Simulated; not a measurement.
# CdSb2C (II-IV-V2 ordering on zincblende lattice): maximally localised Wannier functions, part 3 of 4

Aim: build maximally localised Wannier functions for CdSb2C (II-IV-V2 ordering on zincblende lattice) from several sets of trial orbitals, and check spreads and centres, and how well the models interpolate the bands. Plan: PBE, anion s p, 4×4×4; PBE, anion s p, 4×4×2; PBE, anion s p, 6×6×4; PBE, anion p, 4×4×4; PBE, all s p, disentangled, 4×4×4; PBE, metal d and anion p, 4×4×4; PBE, metal d, 4×4×4; r2SCAN, anion s p, 4×4×4; r2SCAN, metal d and anion p, 4×4×4; r2SCAN, all s p, disentangled, 4×4×4 (level, trial orbitals, Wannier mesh).

Plane waves, PAW; no spin-orbit coupling unless a run is so named.

### 7 PBE, metal d and anion p, 4×4×4

input.yaml

```yaml
crystal:
  lattice:
    - [3.8334338938, 0.0, 0.0]
    - [0.0, 3.8334338938, 0.0]
    - [0.0, 0.0, 6.6035399915]
  atoms:
    - { symbol: Cd, position: [0.0, 0.0, 0.0] }
    - { symbol: Sb, position: [0.0, 0.5, 0.311403771] }
    - { symbol: C, position: [0.5, 0.5, 0.5] }
    - { symbol: Sb, position: [0.5, 0.0, 0.688596229] }
kpoints:
  mp_grid: { grid: [6, 6, 4] }
  band_path:
    path:
      - [[0.0, 0.0, 0.0], [3.170652679688e-51, 0.5, -7.242302967183e-67], [0.5, 0.5, 2.891754729421e-33], [0.0, 0.0, 0.0], [4.51726102881e-50, 2.207480227262e-83, 0.5], [4.51726102881e-50, 0.5, 0.5], [0.5, 0.5, 0.5], [4.51726102881e-50, 2.207480227262e-83, 0.5]]
      - [[3.170652679688e-51, 0.5, -7.242302967183e-67], [4.51726102881e-50, 0.5, 0.5]]
      - [[0.5, 0.5, 2.891754729421e-33], [0.5, 0.5, 0.5]]
    npoints: 10
hamiltonian:
  xc: pbe
scf:
  occupations: { method: fermi_dirac, width: 0.02 }
  n_extra_bands: 6
output:
  forces: false
  stress: false
  eigenvalues: true
  wannier:
    kmesh: [4, 4, 4]
    projections:
      - { species: Cd, l: d, shell: 4 }
      - { species: C, l: p, shell: 2 }
      - { species: Sb, l: p, shell: 5 }
    minimise: true
    write_hr: true
    conv_tol: 1.0e-08
    max_iter: 3000
```

Launch:

```
$ dft run input.yaml --threads 4 --pin off --max-ram 3686MiB --backend cpu --events-out ev --progress --plain --runs-dir out
```

The log of the run:

```text
Warning: RAYON_NUM_THREADS=4 ignored (pool sized by the plan → 4); use --threads N
scf.n_extra_bands = 6 over 27 filled bands (N_el = 54.0): the run solves 33 bands
[... 10 set-up lines as earlier in the session ...]
Crystal: 4 atoms, lattice volume = 97.040 Å³
Basis set: ecut = 420 eV, 1871 PW (Γ)
Bands: 33, of which v1, the nominal top of the filled ones, is band 27 counted from 1 (26 counted from 0)
[... 2 set-up lines as earlier in the session ...]
k-points: 30 of 144 (time reversal used)
[... 10 set-up lines as earlier in the session ...]
SCF iter   1: F=—  HF=-21471.111754 eV  |F-HF|=—  |Δ(HF+E_count)|=         —  Δρ=4.31e-3  dr2=3.94e-2  ethr=1.77e-3  ⟨swp⟩=6.6  Hψ=4262  notcnv=0
preconditioner: auto → LDOS  [insulator: Δε(μ)=0.060 eV  Ē_g=9.996 eV  σ=0.020 eV  W_gap=0.62  n_scr=20 (ndim 8)  ℏωp=19.2 eV  f_vac=0.032  D(μ)=1.97/eV (n_scr^D=16)  ε∞_Penn≈4.7  β→1.0]
SCF iter   2: F=—  HF=-21471.106808 eV  |F-HF|=—  |Δ(HF+E_count)|=   4.95e-3  Δρ=1.10e-3  dr2=1.52e-3  ethr=7.29e-5  ⟨swp⟩=2.6  Hψ=1578  notcnv=0  defer=33
SCF iter   3: F=—  HF=-21471.106749 eV  |F-HF|=—  |Δ(HF+E_count)|=   5.87e-5  Δρ=8.75e-4  dr2=9.59e-4  ethr=2.82e-6  ⟨swp⟩=2.0  Hψ=1884  notcnv=0  defer=33
SCF iter   4: F=—  HF=-21471.106533 eV  |F-HF|=—  |Δ(HF+E_count)|=   2.16e-4  Δρ=2.17e-4  dr2=6.11e-5  ethr=1.78e-6  ⟨swp⟩=2.0  Hψ=1647  notcnv=0  defer=33
SCF iter   5: F=—  HF=-21471.106519 eV  |F-HF|=—  |Δ(HF+E_count)|=   1.41e-5  Δρ=3.42e-5  dr2=2.94e-6  ethr=1.13e-7  ⟨swp⟩=2.1  Hψ=1388  notcnv=0  defer=33
SCF iter   6: F=—  HF=-21471.106519 eV  |F-HF|=—  |Δ(HF+E_count)|=   2.30e-7  Δρ=2.54e-5  dr2=5.04e-7  ethr=5.45e-9  ⟨swp⟩=2.9  Hψ=1723  notcnv=0  defer=33
SCF iter   7: F=-21471.106519 eV  HF=-21471.106519 eV  |F-HF|=1.16e-10  |Δ(HF+E_count)|=   1.28e-7  Δρ=4.76e-6  dr2=2.32e-8  ethr=1.85e-10  ⟨swp⟩=7.7  Hψ=3097  notcnv=0
SCF 1 converged in 7 iterations: F = -21471.106519 eV  dr2 = 2.32e-8
NSCF: frozen V_eff on 93 k-points
NSCF: frozen V_eff on 21 k-points
WARN: eigensolver did not converge (k=9): 1 band(s) unlocked after 20 sweeps at ethr=2.07e-12 eV (storage-precision floor; scheduled 1.00e-12 eV) (lowest unlocked band 32, counted from 0; max residual 3.18e-6 eV among the unlocked bands, 3.18e-6 eV over every band; other slots of this pass that fall short are told together in one closing line; warning suppressed until the next SCF loop or pass starts)
the Wannier pass solved 21 of the 64 points of its mesh, and has the states at the others by symmetry: states obtained by the crystal's operations at points that were solved too leave a residual of 4.09e-13 eV (read by the count's bands and the next), within 8.33e-6 eV
NSCF: frozen V_eff on 21 k-points
the Wannier pass solved 21 of the 64 points of its mesh, and has the states at the others by symmetry: states obtained by the crystal's operations at points that were solved too leave a residual of 3.10e-13 eV (read by the count's bands and the next), within 8.33e-6 eV
SCF converged after 7 iterations
Free energy (F): -21471.106519 eV
Harris-Foulkes:  -21471.106519 eV  (|F-HF|=1.16e-10)
Internal energy: -21471.102855 eV  (E = F + TS)
E sigma→0 (E₀):  -21471.104687 eV
Entropy (-TS):   -0.003664 eV (-0.916 meV/atom)
Fermi energy:    10.171760 eV
--- Per-component energies (eV) ---
  E_band       = -819.675439
  E_kinetic    = 1001.834701
  E_local      = -7109.159892  (includes V_loc(G=0)·N_el)
  E_nonlocal   = 785.814362
  E_hartree    = 3254.745162
  E_xc         = -500.374977
  E_vxc        = -472.032107  (∫ρ·V_xc dr)
  E_paw        = -13332.795313  (= ΣΔE_a)
  E_vpaw       = -1535.620130  (= ΣTr[D̂ρ^β])
  E_aug_tail   = 0.000015  (compensation charges beyond the density's cutoff)
  E_ewald      = -5571.166912
  E_smearing   = -0.003664  (= −TS)
  E_closure    = -0.000000  (closes the sum)
  Σ components = -21471.106519   (vs F -21471.106519, Δ=0.00e0)
--- Band table (eV; the first three rows and the last of 30) ---
  k-point 0: bands = ["-93.0917", "-54.1541", "-54.1541", "-54.1251", "-19.4040", "-19.3994", "-19.3892", "-19.3892", "-19.3496", "-19.3396", "-19.3257", "-19.3257", "-19.3209", "-19.3209", "-3.7653", "-0.1296", "0.9295", "0.9304", "0.9304", "1.1119", "1.1222", "2.1375", "6.1344", "6.1344", "7.9599", "8.7786", "10.5565", "11.3482", "11.3482", "12.5972", "13.1236", "13.1236", "14.6644"]
  k-point 1: bands = ["-93.0917", "-54.1541", "-54.1541", "-54.1251", "-19.4037", "-19.3996", "-19.3893", "-19.3893", "-19.3496", "-19.3397", "-19.3257", "-19.3257", "-19.3212", "-19.3206", "-3.7277", "-0.3344", "0.7815", "0.9269", "0.9269", "1.0012", "1.1119", "2.9610", "6.1835", "6.1835", "6.9130", "9.2990", "10.3992", "10.9090", "10.9090", "13.2151", "13.7904", "13.7904", "14.8576"]
  k-point 2: bands = ["-93.0917", "-54.1541", "-54.1541", "-54.1251", "-19.4035", "-19.3998", "-19.3893", "-19.3893", "-19.3495", "-19.3397", "-19.3256", "-19.3256", "-19.3213", "-19.3205", "-3.6878", "-0.5355", "0.6879", "0.9234", "0.9234", "0.9918", "1.1119", "3.8483", "5.9254", "6.2350", "6.2350", "9.5571", "10.2517", "10.5946", "10.5946", "14.3310", "14.4077", "14.4077", "14.6069"]
  k-point 29: bands = ["-93.0917", "-54.1550", "-54.1550", "-54.1250", "-19.4159", "-19.3756", "-19.3756", "-19.3747", "-19.3545", "-19.3545", "-19.3423", "-19.3205", "-19.3042", "-19.3042", "-1.1810", "-0.0669", "-0.0669", "0.8946", "0.9768", "1.1604", "1.5697", "1.5697", "5.3430", "6.0762", "6.3229", "6.4580", "6.4580", "12.0294", "12.7565", "12.7565", "13.0398", "13.7229", "14.4965"]
Wannier search: line search 1 of at most 3000: gauge-dependent spread (as the search counts it) 3.8902265 Å², largest recent change 2.3e0 Å² and fall left 8.9e-3 Å² against conv_tol 1.0e-8 Å², 0 stops escaped
```

Wall time 9.8 s (4 threads of Arm Neoverse V1, shared host); peak memory 0.45 GiB.

The eigensolver's warning concerns residuals under 0.0001 eV, too small to move the results.

wannier.win names the bands that the functions span: combinations of 16-34 (counted from 1; 27 are filled by count, though the bands overlap). Combinations are drawn from entangled bands, so such a model needn't follow any one band.

The head of wannier.spreads.toml:

```toml
omega_i_ang2 = 27.671490915367528
omega_d_ang2 = 0.11654888579810593
omega_od_ang2 = 2.6984064257952713
omega_total_ang2 = 30.486446226960904
least_projectability = 0.3229467590338304
b_vectors_match_mmn = true
n_iter = 53
converged = true
rejected_fitted_steps = 1
```

The functions (centres in Å, on-site energies from the highest level of the last filled band):

```csv
n,x,y,z,spread (Å²),on-site (eV),nearest atoms,distance (Å)
1,0.000,0.000,0.005,0.630,-9.614,Cd1,0.01
2,-0.012,0.000,-0.008,0.689,-9.565,Cd1,0.01
3,0.000,0.000,0.010,0.750,-9.515,Cd1,0.01
4,0.012,0.000,-0.008,0.688,-9.565,Cd1,0.01
5,0.000,0.000,0.000,0.583,-9.580,Cd1,0.00
6,1.917,1.917,3.302,2.197,-3.832,C3,0.00
7,1.917,1.917,3.202,2.143,-4.966,C3,0.10
8,1.917,1.917,3.401,2.143,-4.966,C3,0.10
9,0.615,1.917,1.379,3.639,-1.987,Sb2,0.91
10,-0.615,1.917,1.379,3.639,-1.987,Sb2,0.91
11,0.000,1.917,1.841,3.054,-2.585,Sb2,0.22
12,1.917,-0.615,5.224,3.639,-1.988,Sb4,0.91
13,1.917,0.000,4.763,3.054,-2.585,Sb4,0.22
14,1.917,0.615,5.224,3.639,-1.988,Sb4,0.91
```

The largest hoppings ⟨m, 0|H|n, R⟩, one of each Hermitian pair (signs follow the phases of the functions):

```csv
m,n,R,distance (Å),t (eV)
9,10,0 0 0,1.23,-2.463
12,14,0 0 0,1.23,-2.463
6,14,0 0 0,2.32,-1.386
6,9,0 0 0,2.32,-1.386
6,10,1 0 0,2.32,-1.386
6,12,0 1 0,2.32,-1.386
11,11,0 1 0,3.83,1.188
13,13,1 0 0,3.83,1.187
8,12,0 1 0,2.24,-1.152
7,10,1 0 0,2.24,1.152
7,9,0 0 0,2.24,-1.152
8,14,0 0 0,2.24,1.152
8,8,0 1 0,3.83,1.066
7,7,1 0 0,3.83,1.066
```

Interpolated bands at the corners of the path, eV from the highest level of the last filled band (the lowest 6 left out):

```csv
point,e7,e8,e9,e10,e11,e12,e13,e14
Γ,-6.55,-4.58,-4.58,-1.88,0.64,0.64,2.41,2.41
X,-5.45,-5.01,-3.98,-3.91,-3.62,0.22,1.53,3.55
M,-6.77,-5.34,-5.26,-2.90,-2.51,-2.51,0.24,4.26
Γ,-6.55,-4.58,-4.58,-1.88,0.64,0.64,2.41,2.41
Z,-4.56,-4.48,-4.48,-1.47,-0.12,-0.12,3.70,3.70
R,-7.17,-5.79,-3.98,-3.00,-2.57,0.31,1.42,3.47
A,-8.49,-5.37,-4.64,-4.30,-4.07,-4.07,1.32,2.33
Z,-4.56,-4.48,-4.48,-1.47,-0.12,-0.12,3.70,3.70
X,-5.45,-5.01,-3.98,-3.91,-3.62,0.22,1.53,3.55
R,-7.17,-5.79,-3.98,-3.00,-2.57,0.31,1.42,3.47
M,-6.77,-5.34,-5.26,-2.90,-2.51,-2.51,0.24,4.26
A,-8.49,-5.37,-4.64,-4.30,-4.07,-4.07,1.32,2.33
```

Along the path each interpolated band stays within 0.41, 0.41, 0.02, 0.06, 0.11, 1.91, 1.97, 0.91, 0.63, 1.24, 0.94, 0.61 and so on, 0.88 at most for the rest, eV of the nearest computed level, from the lowest band up.

Misses of an eV or more mean that the model does not follow those bands.

### 8 PBE, metal d, 4×4×4

Changes to input.yaml since step 7:

```diff
@@ -29,6 +29,3 @@
     kmesh: [4, 4, 4]
-    projections:
-      - { species: Cd, l: d, shell: 4 }
-      - { species: C, l: p, shell: 2 }
-      - { species: Sb, l: p, shell: 5 }
+    projections: [{ species: Cd, l: d, shell: 4 }]
     minimise: true
```

Launch:

```
$ dft run input.yaml --threads 4 --pin off --max-ram 3686MiB --backend cpu --events-out ev --progress --plain --runs-dir out
```

The log of the run, cut to the lines that bear on the results:

```text
Warning: RAYON_NUM_THREADS=4 ignored (pool sized by the plan → 4); use --threads N
scf.n_extra_bands = 6 over 27 filled bands (N_el = 54.0): the run solves 33 bands
[...]
[... 5 set-up lines as earlier in the session ...]
[...]
Crystal: 4 atoms, lattice volume = 97.040 Å³
Basis set: ecut = 420 eV, 1871 PW (Γ)
[...]
WARN: eigensolver did not converge (k=9): 1 band(s) unlocked after 20 sweeps at ethr=2.07e-12 eV (storage-precision floor; scheduled 1.00e-12 eV) (lowest unlocked band 32, counted from 0; max residual 3.18e-6 eV among the unlocked bands, 3.18e-6 eV over every band; other slots of this [...]
the Wannier pass solved 21 of the 64 points of its mesh, and has the states at the others by symmetry: states obtained by the crystal's operations at points that were solved too leave a residual of 4.09e-13 eV (read by the count's bands and the next), within 8.33e-6 eV
SCF converged after 7 iterations
Free energy (F): -21471.106519 eV
[...]
E sigma→0 (E₀):  -21471.104687 eV
Entropy (-TS):   -0.003664 eV (-0.916 meV/atom)
Fermi energy:    10.171760 eV
[...]
--- Band table (eV; the first three rows and the last of 30) ---
[...]
Wannier search: line search 1 of at most 3000: gauge-dependent spread (as the search counts it) 0.2280686 Å², largest recent change 5.5e-3 Å² and fall left 3.4e-6 Å² against conv_tol 1.0e-8 Å², 0 stops escaped
```

Wall time 7.2 s (4 threads of Arm Neoverse V1, shared host); peak memory 0.45 GiB.

The eigensolver's warning concerns residuals under 0.0001 eV, too small to move the results.

wannier.win, as written (k points left out):

```
! dft wannier90 interface
! projections by site (counted from 0) and shell: 0 4D
! states of the run's bands (counted from 1): combinations of 16-22
! their least projectability: 0.8505
num_bands = 5
num_wann  = 5
num_iter  = 2000
conv_tol = 1e-8
conv_window = 5
guiding_centres = true
write_hr = true

begin unit_cell_cart
Ang
  3.8334338938  0.0  0.0
  0.0  3.8334338938  0.0
  0.0  0.0  6.6035399915
end unit_cell_cart

begin atoms_frac
Cd  0.0  0.0  0.0
Sb  0.0  0.5  0.311403771
C  0.5  0.5  0.5
Sb  0.5  0.0  0.688596229
end atoms_frac

mp_grid = 4 4 4
```

wannier.win names the bands that the functions span: combinations of 16-22 (counted from 1; 27 are filled by count, though the bands overlap). Combinations are drawn from entangled bands, so such a model needn't follow any one band.

The head of wannier.spreads.toml:

```toml
omega_i_ang2 = 7.642897428269585
omega_d_ang2 = 0.046311819897532656
omega_od_ang2 = 0.16586170564302458
omega_total_ang2 = 7.8550709538101415
least_projectability = 0.8504666104699473
b_vectors_match_mmn = true
n_iter = 15
converged = true
rejected_fitted_steps = 0
```

The functions (centres in Å, on-site energies from the highest level of the last filled band):

```csv
n,x,y,z,spread (Å²),on-site (eV),nearest atoms,distance (Å)
1,0.000,0.000,0.091,1.431,-9.715,Cd1,0.09
2,0.000,0.000,-0.208,2.178,-9.857,Cd1,0.21
3,0.000,0.000,0.208,2.178,-9.857,Cd1,0.21
4,0.000,0.000,-0.091,1.431,-9.715,Cd1,0.09
5,0.000,0.000,0.000,0.636,-9.693,Cd1,0.00
```

Interpolated bands at the corners of the path, eV from the highest level of the last filled band:

```csv
point,e1,e2,e3,e4,e5
Γ,-9.78,-9.78,-9.78,-9.66,-9.60
X,-10.26,-9.86,-9.76,-9.68,-9.43
M,-9.89,-9.89,-9.78,-9.76,-9.55
Γ,-9.78,-9.78,-9.78,-9.66,-9.60
Z,-10.02,-9.79,-9.79,-9.72,-9.60
R,-10.10,-9.83,-9.77,-9.68,-9.54
A,-9.89,-9.89,-9.82,-9.74,-9.55
Z,-10.02,-9.79,-9.79,-9.72,-9.60
X,-10.26,-9.86,-9.76,-9.68,-9.43
R,-10.10,-9.83,-9.77,-9.68,-9.54
M,-9.89,-9.89,-9.78,-9.76,-9.55
A,-9.89,-9.89,-9.82,-9.74,-9.55
```

Along the path each interpolated band stays within 0.31, 0.11, 0.04, 0.08, 0.18 eV of the nearest computed level, from the lowest band up.

### 9 r2SCAN, anion s p, 4×4×4

Changes to input.yaml since step 8:

```diff
@@ -19,3 +19,3 @@
 hamiltonian:
-  xc: pbe
+  xc: r2scan
 scf:
@@ -29,3 +29,7 @@
     kmesh: [4, 4, 4]
-    projections: [{ species: Cd, l: d, shell: 4 }]
+    projections:
+      - { species: C, l: s, shell: 2 }
+      - { species: C, l: p, shell: 2 }
+      - { species: Sb, l: s, shell: 5 }
+      - { species: Sb, l: p, shell: 5 }
     minimise: true
```

Launch:

```
$ dft run input.yaml --threads 4 --pin off --max-ram 3686MiB --backend cpu --events-out ev --progress --plain --runs-dir out
```

The log of the run, cut to the lines that bear on the results:

```text
Warning: RAYON_NUM_THREADS=4 ignored (pool sized by the plan → 4); use --threads N
scf.n_extra_bands = 6 over 27 filled bands (N_el = 54.0): the run solves 33 bands
[...]
[... 1 set-up line as earlier in the session ...]
Pseudopotential: Cd, paw, valence charge 20, recommended cutoff 500 eV (meta_gga), Cd.paw
Pseudopotential: Sb, paw, valence charge 15, recommended cutoff 500 eV (meta_gga), Sb.paw
Pseudopotential: C, paw, valence charge 4, recommended cutoff 500 eV (meta_gga), C.paw
Functional definition: r2SCAN
[...]
Crystal: 4 atoms, lattice volume = 97.040 Å³
[...]
WARN: eigensolver did not converge (k=9): 1 band(s) unlocked after 20 sweeps at ethr=2.13e-12 eV (storage-precision floor; scheduled 1.00e-12 eV) (lowest unlocked band 32, counted from 0; max residual 3.79e-6 eV among the unlocked bands, 3.79e-6 eV over every band; other slots of this [...]
the Wannier pass solved 21 of the 64 points of its mesh, and has the states at the others by symmetry: states obtained by the crystal's operations at points that were solved too leave a residual of 5.42e-13 eV (read by the count's bands and the next), within 8.33e-6 eV
SCF converged after 7 iterations
Free energy (F): -21514.822510 eV
[...]
E sigma→0 (E₀):  -21514.821437 eV
Entropy (-TS):   -0.002147 eV (-0.537 meV/atom)
Fermi energy:    10.159581 eV
[...]
--- Band table (eV; the first three rows and the last of 30) ---
[...]
Wannier search: line search 1 of at most 3000: gauge-dependent spread (as the search counts it) 7.4207808 Å², largest recent change 2.9e0 Å² and fall left 2.8e-2 Å² against conv_tol 1.0e-8 Å², 0 stops escaped
```

Run time: 18 s. Hardware: 4 threads of Arm Neoverse V1, shared host; peak memory 0.62 GiB.

The eigensolver's warning concerns residuals under 0.0001 eV, too small to move the results.

wannier.win names the bands that the functions span: 15, combinations of 16-34 (counted from 1; 27 are filled by count, though the bands overlap). Combinations are drawn from entangled bands, so such a model needn't follow any one band.

The head of wannier.spreads.toml:

```toml
omega_i_ang2 = 28.53135077883448
omega_d_ang2 = 0.08361784119914545
omega_od_ang2 = 4.18574940599038
omega_total_ang2 = 32.80071802602401
least_projectability = 0.5999631810273619
b_vectors_match_mmn = true
n_iter = 48
converged = true
rejected_fitted_steps = 2
```

The functions (centres in Å, on-site energies from the highest level of the last filled band):

```csv
n,x,y,z,spread (Å²),on-site (eV),nearest atoms,distance (Å)
1,1.545,1.917,3.018,2.045,-5.105,C3,0.47
2,1.917,1.545,3.586,2.044,-5.106,C3,0.47
3,2.288,1.917,3.018,2.044,-5.106,C3,0.47
4,1.917,2.288,3.586,2.045,-5.105,C3,0.47
5,0.000,2.398,2.255,3.027,-4.240,Sb2,0.52
6,1.435,0.000,4.348,3.027,-4.240,Sb4,0.52
7,0.603,1.989,1.310,3.248,-2.401,Sb2,0.96
8,-0.602,1.989,1.310,3.247,-2.404,Sb2,0.96
9,0.000,1.285,2.014,2.789,-4.267,Sb2,0.63
10,1.845,0.602,5.293,3.247,-2.404,Sb4,0.96
11,2.548,0.000,4.589,2.789,-4.267,Sb4,0.63
12,1.845,-0.603,5.293,3.248,-2.401,Sb4,0.96
```

Along the path each interpolated band stays within 0.02, 0.40, 0.19, 0.19, 0.18, 0.24, 0.23, 0.23, 0.28, 0.93, 0.93, 0.56 eV of the nearest computed level, from the lowest band up.

### 10 r2SCAN, metal d and anion p, 4×4×4

Changes to input.yaml since step 9:

```diff
@@ -30,5 +30,4 @@
     projections:
-      - { species: C, l: s, shell: 2 }
+      - { species: Cd, l: d, shell: 4 }
       - { species: C, l: p, shell: 2 }
-      - { species: Sb, l: s, shell: 5 }
       - { species: Sb, l: p, shell: 5 }
```

Launch:

```
$ dft run input.yaml --threads 4 --pin off --max-ram 3686MiB --backend cpu --events-out ev --progress --plain --runs-dir out
```

The log of the run, cut to the lines that bear on the results:

```text
Warning: RAYON_NUM_THREADS=4 ignored (pool sized by the plan → 4); use --threads N
scf.n_extra_bands = 6 over 27 filled bands (N_el = 54.0): the run solves 33 bands
[...]
[... 5 set-up lines as earlier in the session ...]
[...]
Crystal: 4 atoms, lattice volume = 97.040 Å³
[...]
WARN: eigensolver did not converge (k=9): 1 band(s) unlocked after 20 sweeps at ethr=2.13e-12 eV (storage-precision floor; scheduled 1.00e-12 eV) (lowest unlocked band 32, counted from 0; max residual 3.79e-6 eV among the unlocked bands, 3.79e-6 eV over every band; other slots of this [...]
the Wannier pass solved 21 of the 64 points of its mesh, and has the states at the others by symmetry: states obtained by the crystal's operations at points that were solved too leave a residual of 2.99e-13 eV (read by the count's bands and the next), within 8.33e-6 eV
SCF converged after 7 iterations
Free energy (F): -21514.822510 eV
[...]
E sigma→0 (E₀):  -21514.821437 eV
Entropy (-TS):   -0.002147 eV (-0.537 meV/atom)
Fermi energy:    10.159581 eV
[...]
--- Band table (eV; the first three rows and the last of 30) ---
[...]
Wannier search: line search 1 of at most 3000: gauge-dependent spread (as the search counts it) 3.8921454 Å², largest recent change 2.3e0 Å² and fall left 8.4e-3 Å² against conv_tol 1.0e-8 Å², 0 stops escaped
```

Wall time 18 s (4 threads of Arm Neoverse V1, shared host); peak memory 0.62 GiB.

The eigensolver's warning concerns residuals under 0.0001 eV, too small to move the results.

wannier.win names the bands that the functions span: combinations of 16-34 (counted from 1; 27 are filled by count, though the bands overlap). Combinations are drawn from entangled bands, so such a model needn't follow any one band.

The head of wannier.spreads.toml:

```toml
omega_i_ang2 = 27.139318124613325
omega_d_ang2 = 0.11559601990925532
omega_od_ang2 = 2.66062229596773
omega_total_ang2 = 29.91553644049031
least_projectability = 0.32958018838879277
b_vectors_match_mmn = true
n_iter = 41
converged = true
rejected_fitted_steps = 2
```

The functions (centres in Å, on-site energies from the highest level of the last filled band):

```csv
n,x,y,z,spread (Å²),on-site (eV),nearest atoms,distance (Å)
1,0.000,-0.012,0.007,0.679,-10.118,Cd1,0.01
2,-0.012,0.000,-0.007,0.679,-10.117,Cd1,0.01
3,0.000,0.012,0.007,0.679,-10.117,Cd1,0.01
4,0.012,0.000,-0.007,0.679,-10.117,Cd1,0.01
5,0.000,0.000,0.000,0.577,-10.139,Cd1,0.00
6,1.917,1.917,3.302,2.157,-4.213,C3,0.00
7,1.917,1.917,3.195,2.129,-5.393,C3,0.11
8,1.917,1.917,3.409,2.129,-5.393,C3,0.11
9,0.621,1.917,1.361,3.546,-2.143,Sb2,0.93
10,-0.621,1.917,1.361,3.546,-2.143,Sb2,0.93
11,0.000,1.917,1.835,3.013,-2.828,Sb2,0.22
12,1.917,-0.621,5.243,3.546,-2.143,Sb4,0.93
13,1.917,0.000,4.768,3.013,-2.828,Sb4,0.22
14,1.917,0.621,5.243,3.546,-2.143,Sb4,0.93
```

Along the path each interpolated band stays within 0.46, 0.46, 0.02, 0.06, 0.11, 1.87, 2.00, 0.92, 0.58, 1.25, 1.00, 0.61 and so on, 1.00 at most for the rest, eV of the nearest computed level, from the lowest band up.

Misses of an eV or more mean that the model does not follow those bands.

(Part 3 of 4 ends here.)
